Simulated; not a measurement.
# Ti4W: further runs on a relaxed guess, part 2 of 4

This session takes a relaxed cell of Ti4W and sets out to compute bands, density of states and charges, tighten the relaxation, compute its phonons and repeat the electronic structure at other levels of theory.

DFT PBE, scalar-relativistic, plane waves, PAW. The steps go on from the part before.

### Step 4. A stricter relaxation, on the response runs' mesh and smearing

input.yaml

```yaml
crystal:
  lattice:
    - [2.2930759103, 1.3239079941, 4.6272768]
    - [-2.2930759103, 1.3239079941, 4.6272768]
    - [0.0, -2.6478159881, 4.6272768]
  atoms:
    - { symbol: Ti, position: [0.897199, 0.897199, 0.897199] }
    - { symbol: Ti, position: [0.102801, 0.102801, 0.102801] }
    - { symbol: Ti, position: [0.316248, 0.316248, 0.316248] }
    - { symbol: Ti, position: [0.683752, 0.683752, 0.683752] }
    - { symbol: W, position: [0.5, 0.5, 0.5] }
basis:
  ecutwfc: 420
kpoints:
  mp_grid: { grid: [12, 12, 12] }
hamiltonian:
  xc: pbe
scf:
  occupations: { method: fermi_dirac, width: 0.15 }
output:
  forces: true
  stress: true
  eigenvalues: true
relax:
  adjacent_minimum: "off"
  f_tol: 0.001
  max_steps: 60
  cell: { stress_tol: 0.01 }
```

Started as:

```console
> dft run input.yaml --threads 1 --pin off --max-ram 3072MiB --backend cpu --events-out ev --progress --plain --runs-dir out
```

Standard output:

```text
Warning: RAYON_NUM_THREADS=1 ignored (pool sized by the plan → 1); use --threads N
band count auto-derived: 39 (N_el = 62.0; filled up to band 31; 38 by the electrons, moments and atoms)
Engine: dft, aarch64-unknown-linux-gnu
Pseudopotentials: kind: paw
Pseudopotential: Ti, paw, valence charge 12, recommended cutoff 420 eV (normal), Ti.paw
Pseudopotential: W, paw, valence charge 14, recommended cutoff 420 eV (normal), W.paw
Functional definition: PBE
  parameter kappa = 0.804
  parameter beta = 0.06672455060314922
  exchange = pbe_x(kappa = kappa, mu = beta*pi^2/3)
  correlation = pbe_c(beta = beta)
Crystal: 5 atoms, lattice volume = 84.286 Å³
Basis set: ecut = 420 eV, 1641 PW (Γ), exchange–correlation on 72×72×72 points (8 copies of the dense FFT grid, shifted against one another)
Bands: 39, of which v1, the nominal top of the filled ones, is band 31 counted from 1 (30 counted from 0)
Symmetry: 12 space group operations
Space group: R-3m (ITA 166), of the structure as read, at distance tolerance 4.4e-5 Å
k-points: 189 of 1728
Non-local potential: Ti, projectors of the file, l = 0: 3, l = 1: 2, l = 2: 3, l = 3: 1
Non-local potential: W, projectors of the file, l = 0: 3, l = 1: 2, l = 2: 2, l = 3: 1
PAW form: soft (Blöchl's): semilocal exchange-correlation on the pseudo side does not see the compensation charge
PAW one-centre angular grid: Ti, 590 points (default); XC on 64 Gauss nodes
PAW one-centre angular grid: W, 590 points (default); XC on 64 Gauss nodes
Initial density: superposition of atomic densities (neutral atoms: chi_scale 0, normalization atom), corrected by the library's trained network
Initial wavefunctions: pseudopotential atomic-orbital guess
Functional: x = pbe(κ = 0.804, μ = 0.2195149727645171), c = pbe(β = 0.06672455060314922)
SCF iter   1: F=—  HF=-20383.588480 eV  |F-HF|=—  |Δ(HF+E_count)|=         —  Δρ=9.51e-3  dr2=1.57e-1  ethr=1.77e-3  ⟨swp⟩=4.0  Hψ=26451  notcnv=0
preconditioner: auto → Kerker (q_TF=auto, 2.592 Å⁻¹)  [metal: Δε(μ)=0.007 eV  Ē_g=3.125 eV  σ=0.150 eV  W_gap=0.01  n_scr=20 (ndim 8)  ℏωp=19.0 eV  f_vac=0.000  D(μ)=7.08/eV (n_scr^D=88)]
SCF iter   2: F=—  HF=-20383.573171 eV  |F-HF|=—  |Δ(HF+E_count)|=   1.53e-2  Δρ=4.36e-3  dr2=2.74e-2  ethr=2.53e-4  ⟨swp⟩=1.0  Hψ=8883  notcnv=0
SCF iter   3: F=—  HF=-20383.569614 eV  |F-HF|=—  |Δ(HF+E_count)|=   3.56e-3  Δρ=9.74e-4  dr2=8.93e-4  ethr=4.42e-5  ⟨swp⟩=2.0  Hψ=9078  notcnv=0
SCF iter   4: F=—  HF=-20383.569475 eV  |F-HF|=—  |Δ(HF+E_count)|=   1.39e-4  Δρ=2.07e-4  dr2=3.97e-5  ethr=1.44e-6  ⟨swp⟩=2.0  Hψ=9487  notcnv=0
SCF iter   5: F=—  HF=-20383.569474 eV  |F-HF|=—  |Δ(HF+E_count)|=   1.43e-6  Δρ=4.78e-5  dr2=1.56e-6  ethr=6.41e-8  ⟨swp⟩=2.4  Hψ=12227  notcnv=0
SCF iter   6: F=—  HF=-20383.569474 eV  |F-HF|=—  |Δ(HF+E_count)|=   1.19e-8  Δρ=1.30e-5  dr2=1.38e-7  ethr=1.61e-10  ⟨swp⟩=7.6  Hψ=30473  notcnv=0
SCF iter   7: F=-20383.569474 eV  HF=-20383.569474 eV  |F-HF|=1.85e-9  |Δ(HF+E_count)|=   5.78e-9  Δρ=2.68e-6  dr2=5.15e-9  ethr=1.61e-10  ⟨swp⟩=4.3  Hψ=22426  notcnv=0
SCF 1 converged in 7 iterations: F = -20383.569474 eV  dr2 = 5.15e-9
relax step   1: F+E_penalty+E_count = -20383.56947387 eV  Δ(F+E_penalty+E_count) = +0.000e0 eV  max|allowed force component| = 3.305e-1 eV/Å  Δτ_max = 0.0000 Å  P = +0.574 GPa  Ω = 84.286 Å³  (7 SCF iters, dr2 threshold 1.00e-7 eV, accepted)
Crystal: 5 atoms, lattice volume = 84.116 Å³
Basis set: ecut = 420 eV, 1623 PW (Γ), exchange–correlation on 72×72×72 points (8 copies of the dense FFT grid, shifted against one another)
Initial density: handed on by an earlier stage of this run
Initial wavefunctions: those handed on with the density
iter 1 solved again at ethr=3.84e-4 eV; its pass at ethr=3.10e-3 eV (dr2=2.38e-1 eV) is discarded
SCF iter   1: F=—  HF=-20383.617658 eV  |F-HF|=—  |Δ(HF+E_count)|=         —  Δρ=1.04e-2  dr2=2.39e-1  ethr=3.84e-4  ⟨swp⟩=1.0  Hψ=37477  notcnv=0
preconditioner: auto → Kerker (q_TF=auto, 2.593 Å⁻¹)  [metal: Δε(μ)=0.002 eV  Ē_g=3.102 eV  σ=0.150 eV  W_gap=0.00  n_scr=20 (ndim 8)  ℏωp=19.0 eV  f_vac=0.000  D(μ)=8.18/eV (n_scr^D=96)]
SCF iter   2: F=—  HF=-20383.596802 eV  |F-HF|=—  |Δ(HF+E_count)|=   2.09e-2  Δρ=4.75e-3  dr2=5.64e-2  ethr=3.84e-4  ⟨swp⟩=1.0  Hψ=7371  notcnv=0
SCF iter   3: F=—  HF=-20383.588513 eV  |F-HF|=—  |Δ(HF+E_count)|=   8.29e-3  Δρ=7.59e-4  dr2=1.02e-3  ethr=9.10e-5  ⟨swp⟩=2.0  Hψ=8141  notcnv=0
SCF iter   4: F=—  HF=-20383.588326 eV  |F-HF|=—  |Δ(HF+E_count)|=   1.87e-4  Δρ=2.11e-4  dr2=6.13e-5  ethr=1.64e-6  ⟨swp⟩=2.0  Hψ=9634  notcnv=0
SCF iter   5: F=—  HF=-20383.588317 eV  |F-HF|=—  |Δ(HF+E_count)|=   9.46e-6  Δρ=4.29e-5  dr2=1.23e-6  ethr=9.88e-8  ⟨swp⟩=2.0  Hψ=9517  notcnv=0
SCF iter   6: F=-20383.588317 eV  HF=-20383.588317 eV  |F-HF|=6.60e-8  |Δ(HF+E_count)|=   1.22e-8  Δρ=1.25e-5  dr2=1.22e-7  ethr=8.06e-10  ⟨swp⟩=8.0  Hψ=29808  notcnv=0
SCF 2 converged in 6 iterations: F = -20383.588317 eV  dr2 = 1.22e-7
relax step   2: F+E_penalty+E_count = -20383.58831671 eV  Δ(F+E_penalty+E_count) = -1.884e-2 eV  max|allowed force component| = 1.056e-1 eV/Å  Δτ_max = 0.0500 Å  P = +0.563 GPa  Ω = 84.116 Å³  energy of the carried Pulay correction = +2.667e-5 eV  (6 SCF iters, dr2 threshold 5.00e-7 eV, accepted)
Crystal: 5 atoms, lattice volume = 84.659 Å³
Basis set: ecut = 420 eV, 1653 PW (Γ), exchange–correlation on 72×72×72 points (8 copies of the dense FFT grid, shifted against one another)
iter 1 solved again at ethr=8.39e-5 eV; its pass at ethr=3.10e-3 eV (dr2=5.20e-2 eV) is discarded
SCF iter   1: F=—  HF=-20383.596090 eV  |F-HF|=—  |Δ(HF+E_count)|=         —  Δρ=5.16e-3  dr2=5.20e-2  ethr=8.39e-5  ⟨swp⟩=1.0  Hψ=32511  notcnv=0
preconditioner: auto → Kerker (q_TF=auto, 2.590 Å⁻¹)  [metal: Δε(μ)=0.001 eV  Ē_g=3.075 eV  σ=0.150 eV  W_gap=0.00  n_scr=20 (ndim 8)  ℏωp=18.9 eV  f_vac=0.000  D(μ)=8.48/eV (n_scr^D=108)]
SCF iter   2: F=—  HF=-20383.591652 eV  |F-HF|=—  |Δ(HF+E_count)|=   4.44e-3  Δρ=1.97e-3  dr2=7.06e-3  ethr=8.39e-5  ⟨swp⟩=1.6  Hψ=7546  notcnv=0
SCF iter   3: F=—  HF=-20383.590968 eV  |F-HF|=—  |Δ(HF+E_count)|=   6.83e-4  Δρ=3.70e-4  dr2=1.12e-4  ethr=1.14e-5  ⟨swp⟩=2.0  Hψ=8895  notcnv=0
SCF iter   4: F=—  HF=-20383.590956 eV  |F-HF|=—  |Δ(HF+E_count)|=   1.23e-5  Δρ=7.11e-5  dr2=5.34e-6  ethr=1.80e-7  ⟨swp⟩=2.0  Hψ=9771  notcnv=0
iter 5 did not close the SCF: its close was put off for the readings that it lacked (scf_convergence_deferred on its scf_iter line)
SCF iter   5: F=-20383.590956 eV  HF=-20383.590956 eV  |F-HF|=1.13e-7  |Δ(HF+E_count)|=   2.67e-7  Δρ=1.78e-5  dr2=2.39e-7  ethr=8.61e-9  ⟨swp⟩=2.4  Hψ=11114  notcnv=0
SCF iter   6: F=-20383.590956 eV  HF=-20383.590956 eV  |F-HF|=9.84e-9  |Δ(HF+E_count)|=   1.84e-8  Δρ=4.76e-6  dr2=2.22e-8  ethr=3.86e-10  ⟨swp⟩=4.6  Hψ=31206  notcnv=0
the search or the solves at the SCF's close seem to have found levels that the self-consistency loop had missed (the run counts 2). By its estimate they hold 9.15e-11 electrons. The energies and the density leave them out; if the run goes on with those levels, later outputs use occupations computed again with them
SCF 3 converged in 6 iterations: F = -20383.590956 eV  dr2 = 2.22e-8
relax step   3: F+E_penalty+E_count = -20383.59095585 eV  Δ(F+E_penalty+E_count) = -2.639e-3 eV  max|allowed force component| = 7.636e-2 eV/Å  Δτ_max = 0.0245 Å  P = -0.643 GPa  Ω = 84.659 Å³  energy of the carried Pulay correction = -5.841e-5 eV  (6 SCF iters, dr2 threshold 5.00e-7 eV, accepted)
[... 13 lines left out ...]
relax step   4: F+E_penalty+E_count = -20383.59266638 eV  Δ(F+E_penalty+E_count) = -1.711e-3 eV  max|allowed force component| = 1.455e-2 eV/Å  Δτ_max = 0.0069 Å  P = +0.103 GPa  Ω = 84.227 Å³  energy of the carried Pulay correction = +9.220e-6 eV  (6 SCF iters, dr2 threshold 5.00e-7 eV, accepted)
[... 11 lines left out ...]
relax step   5: F+E_penalty+E_count = -20383.59277368 eV  Δ(F+E_penalty+E_count) = -1.073e-4 eV  max|allowed force component| = 4.692e-3 eV/Å  Δτ_max = 0.0026 Å  P = -0.006 GPa  Ω = 84.310 Å³  energy of the carried Pulay correction = -3.835e-6 eV  (6 SCF iters, dr2 threshold 1.61e-7 eV, accepted)
[... 12 lines left out ...]
relax step   6: F+E_penalty+E_count = -20383.59280006 eV  Δ(F+E_penalty+E_count) = -2.637e-5 eV  max|allowed force component| = 1.735e-3 eV/Å  Δτ_max = 0.0006 Å  P = +0.001 GPa  Ω = 84.300 Å³  energy of the carried Pulay correction = -2.229e-6 eV  (6 SCF iters, dr2 threshold 1.04e-8 eV, accepted)
[... 11 lines left out ...]
relax step   7: F+E_penalty+E_count = -20383.59280287 eV  Δ(F+E_penalty+E_count) = -2.819e-6 eV  max|allowed force component| = 2.282e-5 eV/Å  Δτ_max = 0.0003 Å  P = -0.000 GPa  Ω = 84.297 Å³  energy of the carried Pulay correction = -1.870e-6 eV  (6 SCF iters, dr2 threshold 1.10e-9 eV, accepted)
Initial wavefunctions: pseudopotential atomic-orbital guess (no wavefunctions were taken with the density)
iter 1 solved again at ethr=4.24e-8 eV; its pass at ethr=3.10e-3 eV (dr2=2.63e-5 eV) is discarded
SCF iter   1: F=—  HF=-20383.592806 eV  |F-HF|=—  |Δ(HF+E_count)|=         —  Δρ=4.08e-5  dr2=2.91e-8  ethr=4.24e-8  ⟨swp⟩=3.5  Hψ=45130  notcnv=0
SCF iter   2: F=—  HF=-20383.592803 eV  |F-HF|=—  |Δ(HF+E_count)|=   2.84e-6  Δρ=2.07e-5  dr2=7.50e-9  ethr=4.69e-11  ⟨swp⟩=2.2  Hψ=13505  notcnv=0
SCF iter   3: F=—  HF=-20383.592804 eV  |F-HF|=—  |Δ(HF+E_count)|=   8.45e-7  Δρ=2.49e-7  dr2=2.59e-11  ethr=1.21e-11  ⟨swp⟩=1.0  Hψ=7371  notcnv=0
SCF iter   4: F=—  HF=-20383.592804 eV  |F-HF|=—  |Δ(HF+E_count)|=  2.18e-11  Δρ=8.68e-8  dr2=3.45e-12  ethr=1.00e-12  ⟨swp⟩=1.0  Hψ=7371  notcnv=0
iter 5 did not close the SCF: its close was put off for the readings that it lacked (scf_convergence_deferred on its scf_iter line)
SCF iter   5: F=-20383.592804 eV  HF=-20383.592804 eV  |F-HF|=3.64e-12  |Δ(HF+E_count)|=  3.64e-12  Δρ=2.01e-8  dr2=1.90e-13  ethr=1.00e-12  ⟨swp⟩=1.0  Hψ=7371  notcnv=0
iter 6 did not close the SCF: its close was put off for the readings that it lacked (scf_convergence_deferred on its scf_iter line)
SCF iter   6: F=-20383.592804 eV  HF=-20383.592804 eV  |F-HF|=3.64e-12  |Δ(HF+E_count)|=  3.64e-12  Δρ=3.63e-9  dr2=9.61e-15  ethr=1.00e-12  ⟨swp⟩=1.0  Hψ=7371  notcnv=0
iter 7 did not close the SCF: its close was put off for the readings that it lacked (scf_convergence_deferred on its scf_iter line)
SCF iter   7: F=-20383.592804 eV  HF=-20383.592804 eV  |F-HF|=1.46e-11  |Δ(HF+E_count)|=  7.28e-12  Δρ=9.00e-10  dr2=9.11e-16  ethr=1.00e-12  ⟨swp⟩=1.0  Hψ=7371  notcnv=0
iter 8 did not close the SCF: its close was put off for the readings that it lacked (scf_convergence_deferred on its scf_iter line)
SCF iter   8: F=-20383.592804 eV  HF=-20383.592804 eV  |F-HF|=1.09e-11  |Δ(HF+E_count)|=  1.46e-11  Δρ=1.75e-10  dr2=1.73e-17  ethr=1.00e-12  ⟨swp⟩=1.0  Hψ=7371  notcnv=0
SCF iter   9: F=-20383.592804 eV  HF=-20383.592804 eV  |F-HF|=7.28e-12  |Δ(HF+E_count)|=  7.28e-12  Δρ=5.20e-11  dr2=1.82e-18  ethr=1.00e-12  ⟨swp⟩=2.0  Hψ=17030  notcnv=0
SCF 8 converged in 9 iterations: F = -20383.592804 eV  dr2 = 1.82e-18
relax step   8: F+E_penalty+E_count = -20383.59280387 eV  Δ(F+E_penalty+E_count) = -9.990e-7 eV  max|allowed force component| = 2.177e-5 eV/Å  Δτ_max = 0.0000 Å  P = -0.000 GPa  Ω = 84.297 Å³  stress off target by 1.22e-3 GPa  SCF on the basis re-selected at this cell (its energy is not comparable with the rows above)  (9 SCF iters)
basis re-selected at this cell: Δ(F+E_penalty+E_count) = -9.990e-7 eV, ΔP = -0.000 GPa vs the last step (what re-selecting the basis moved, of the pressure what is left beyond the Pulay correction that the steps carried, after the strain that the cell walked since its last selection, with what the two solves' SCF thresholds leave and, on support functions, any second-order correction that the steps lacked; it is no measure of the basis error at this ecutwfc). This SCF's stress stands 1.22e-3 GPa from its target on what of the cell is left free (relax.cell.stress_tol is 1.00e-2 GPa) and its largest allowed force component is 2.18e-5 eV/Å (relax.f_tol is 1.00e-3 eV/Å): within both
SCF converged after 9 iterations
Free energy (F): -20383.592804 eV
Harris-Foulkes:  -20383.592804 eV  (|F-HF|=7.28e-12)
Internal energy: -20382.977668 eV  (E = F + TS)
E sigma→0 (E₀):  -20383.285236 eV
Entropy (-TS):   -0.615136 eV (-123.027 meV/atom)
Fermi energy:    14.867802 eV
--- Per-component energies (eV) ---
  E_band       = -716.233626
  E_kinetic    = 1541.159965
  E_local      = -3867.464888  (includes V_loc(G=0)·N_el)
  E_nonlocal   = 34.776437
  E_hartree    = 1555.566082
  E_xc         = -656.691846
  E_vxc        = -726.529005  (∫ρ·V_xc dr)
  E_paw        = -12753.481741  (= ΣΔE_a)
  E_vpaw       = -809.308715  (= ΣTr[D̂ρ^β])
  E_aug_tail   = 0.000417  (compensation charges beyond the density's cutoff)
  E_ewald      = -6236.842094
  E_smearing   = -0.615136  (= −TS)
  E_closure    = -0.000000  (closes the sum)
  Σ components = -20383.592804   (vs F -20383.592804, Δ=0.00e0)
--- Forces (eV/Å), atoms counted from 1 ---
  atom   1  Ti     0.00000000     0.00000000     0.00001591
  atom   2  Ti     0.00000000    -0.00000000    -0.00001591
  atom   3  Ti     0.00000000     0.00000000    -0.00002177
  atom   4  Ti     0.00000000    -0.00000000     0.00002177
  atom   5  W     -0.00000000     0.00000000    -0.00000000
  max |Σ_I F_I| component: 3.37e-29 eV/Å
--- Stress (GPa, compression-positive) ---
       -0.000916      -0.000000      -0.000000
       -0.000000      -0.000916       0.000000
       -0.000000       0.000000       0.001215
  P = ⅓ Tr σ = -0.0002 GPa (-0.002 kbar)
--- Band table (eV; the first three rows and the last of 189) ---
  k-point 0: bands = ["-57.9850", "-41.5523", "-41.4655", "-41.4373", "-41.3503", "-22.3041", "-22.2879", "-22.2879", "-17.9529", "-17.9529", "-17.9370", "-17.8102", "-17.7773", "-17.7773", "-17.7475", "-17.7475", "-17.6248", "-17.5205", "-17.4626", "-17.4626", "8.3884", "12.9781", "12.9781", "13.5322", "13.6338", "13.6338", "13.6764", "13.6764", "13.9933", "13.9933", "14.2068", "14.3978", "15.7376", "15.8952", "15.8952", "15.9559", "17.4097", "17.4097", "17.8438"]
  k-point 1: bands = ["-57.9850", "-41.5499", "-41.4658", "-41.4374", "-41.3523", "-22.3041", "-22.2883", "-22.2877", "-17.9584", "-17.9582", "-17.9369", "-17.8221", "-17.7893", "-17.7686", "-17.7294", "-17.7278", "-17.6248", "-17.5226", "-17.4725", "-17.4626", "8.4797", "12.8984", "13.0167", "13.3493", "13.5201", "13.5733", "13.6351", "13.7212", "14.0157", "14.1440", "14.4009", "14.4724", "15.7270", "15.8757", "15.9513", "16.0389", "17.2523", "17.2889", "17.8164"]
  k-point 2: bands = ["-57.9850", "-41.5432", "-41.4667", "-41.4376", "-41.3582", "-22.3044", "-22.2892", "-22.2869", "-17.9804", "-17.9735", "-17.9211", "-17.8389", "-17.8002", "-17.7490", "-17.7019", "-17.6955", "-17.6235", "-17.5294", "-17.4975", "-17.4624", "8.7480", "12.6913", "13.0375", "13.1267", "13.3564", "13.3927", "13.6635", "13.8248", "14.0783", "14.3587", "14.5912", "14.7475", "15.7283", "15.8158", "16.0354", "16.2853", "16.9278", "16.9637", "17.8161"]
  k-point 188: bands = ["-57.9850", "-41.5176", "-41.4947", "-41.4511", "-41.3425", "-22.2929", "-22.2887", "-22.2887", "-17.9305", "-17.9305", "-17.8682", "-17.8679", "-17.8679", "-17.7764", "-17.6791", "-17.6791", "-17.6639", "-17.6044", "-17.4603", "-17.4603", "10.0303", "10.8519", "12.1639", "12.1639", "13.2009", "13.7077", "13.7814", "13.7814", "14.4087", "14.4087", "14.6587", "14.6587", "15.2727", "15.2727", "17.3834", "17.3834", "17.4464", "17.5525", "17.5525"]
--- Relaxed structure (7 steps of the walk, 7 accepted, 1 SCFs on fresh bases) ---
  F+E_penalty+E_count = -20383.59280387 eV   max|allowed force component| = 2.177e-5 eV/Å   (the final SCF, on the basis selected at the relaxed cell)
  cell:  # Å, volume = 84.2974 Å³
    - [2.294357738306158, 1.324648057845012, 4.622761578043707]
    - [-2.294357738306158, 1.324648057845012, 4.622761578043707]
    - [6.594551347618505e-34, -2.6492961156400727, 4.622761578058021]
  atoms:
    - { symbol: Ti, position: [0.8959624574790684, 0.8959624574790684, 0.8959624574790683] }
    - { symbol: Ti, position: [0.1040375425209317, 0.1040375425209317, 0.10403754252093168] }
    - { symbol: Ti, position: [0.3111885961541091, 0.3111885961541091, 0.3111885961541091] }
    - { symbol: Ti, position: [0.688811403845891, 0.688811403845891, 0.6888114038458909] }
    - { symbol: W, position: [0.5, 0.5, 0.5] }
```

Run time: 5.2 min. Hardware: 1 thread of Arm Neoverse V2, shared host; peak memory 0.72 GiB.

The steps of the relaxation:

| step | energy from step 1 (eV/cell) | largest force component (eV/Å) | pressure (GPa) | volume (Å³) |
| --- | --- | --- | --- | --- |
| 1 | 0.0000 | 0.3305 | 0.57 | 84.29 |
| 2 | -0.0188 | 0.1056 | 0.56 | 84.12 |
| 3 | -0.0215 | 0.0764 | -0.64 | 84.66 |
| 4 | -0.0232 | 0.0145 | 0.10 | 84.23 |
| 5 | -0.0233 | 0.0047 | -0.01 | 84.31 |
| 6 | -0.0233 | 0.0017 | 0.00 | 84.30 |
| 7 | -0.0233 | 0.0000 | 0.00 | 84.30 |
| 8 | -0.0233 | 0.0000 | 0.00 | 84.30 |

Step 1 is the start. Step 8 repeats the geometry before it on a plane-wave basis chosen anew for that cell, so its energy need not be comparable with the rows above.

Lengths and angles in the start's conventional setting:

|  | before | after | change |
| --- | --- | --- | --- |
| a (Å) | 4.586 | 4.589 | +0.1 % |
| b (Å) | 4.586 | 4.589 | +0.1 % |
| c (Å) | 13.882 | 13.868 | -0.1 % |
| volume (Å³/atom) | 16.86 | 16.86 | 0.0 % |
| shortest distance (Å) | 2.551 | 2.618 | +2.7 % |
| space group (0.01 Å) | R-3m | R-3m | same |

Forces and stress were held to the start's 12 operations: a distortion of lower symmetry was not tested.

### Step 5. Changing settings: structure, mp_grid.grid [6, 6, 6], spin_polarized true

input.yaml

```yaml
crystal:
  lattice:
    - [2.2943577383, 1.3246480578, 4.622761578]
    - [-2.2943577383, 1.3246480578, 4.622761578]
    - [0.0, -2.6492961156, 4.6227615781]
  atoms:
    - { symbol: Ti, position: [0.8959624575, 0.8959624575, 0.8959624575] }
    - { symbol: Ti, position: [0.1040375425, 0.1040375425, 0.1040375425] }
    - { symbol: Ti, position: [0.3111885962, 0.3111885962, 0.3111885962] }
    - { symbol: Ti, position: [0.6888114038, 0.6888114038, 0.6888114038] }
    - { symbol: W, position: [0.5, 0.5, 0.5] }
basis:
  ecutwfc: 420
kpoints:
  mp_grid: { grid: [6, 6, 6] }
hamiltonian:
  xc: pbe
scf:
  occupations: { method: fermi_dirac, width: 0.15 }
output:
  forces: true
  eigenvalues: true
  stress: true
magnetization:
  spin_polarized: true
```

Started as:

```console
> dft run input.yaml --threads 1 --pin off --max-ram 3072MiB --backend cpu --events-out ev --progress --plain --runs-dir out
```

Standard output (excerpt; [...] marks lines left out):

```text
Warning: RAYON_NUM_THREADS=1 ignored (pool sized by the plan → 1); use --threads N
band count auto-derived: 42 (N_el = 62.0; filled up to band 31; 38 by the electrons, moments and atoms)
[...]
[... 4 set-up lines as earlier in the session ...]
[...]
Crystal: 5 atoms, lattice volume = 84.297 Å³
[...]
  atom   2  Ti     0.00000000     0.00000000     0.00308147
  atom   3  Ti     0.00000000     0.00000000     0.00038564
  atom   4  Ti    -0.00000000    -0.00000000    -0.00038564
  atom   5  W      0.00000000     0.00000000    -0.00000000
[...]
--- Stress (GPa, compression-positive) ---
        0.044925      -0.000000      -0.000000
       -0.000000       0.044925      -0.000000
       -0.000000      -0.000000      -0.065776
  P = ⅓ Tr σ = 0.0080 GPa (0.080 kbar)
--- Band table (eV; the first three rows and the last of 64) ---
[...]
```

Wall time 25 s (1 thread of Arm Neoverse V2, shared host); peak memory 0.48 GiB.

| run | ending | energy change | pressure (GPa) | gap (eV) | force (eV/Å) | cycles | time |
| --- | --- | --- | --- | --- | --- | --- | --- |
| step 4 | converged | 0 | 0.0 | 0.00 | 0.00 | 52 | 5.2 min |
| variant | converged | -0.4 meV/atom | 0.0 | 0.00 | 0.00 | 19 | 25 s |

With the changed k-point mesh and spin polarisation the energy stays within 0.5 meV/atom: no moment was seeded, so none could form, and both runs end non-magnetic.

[end of part 2 of 4]
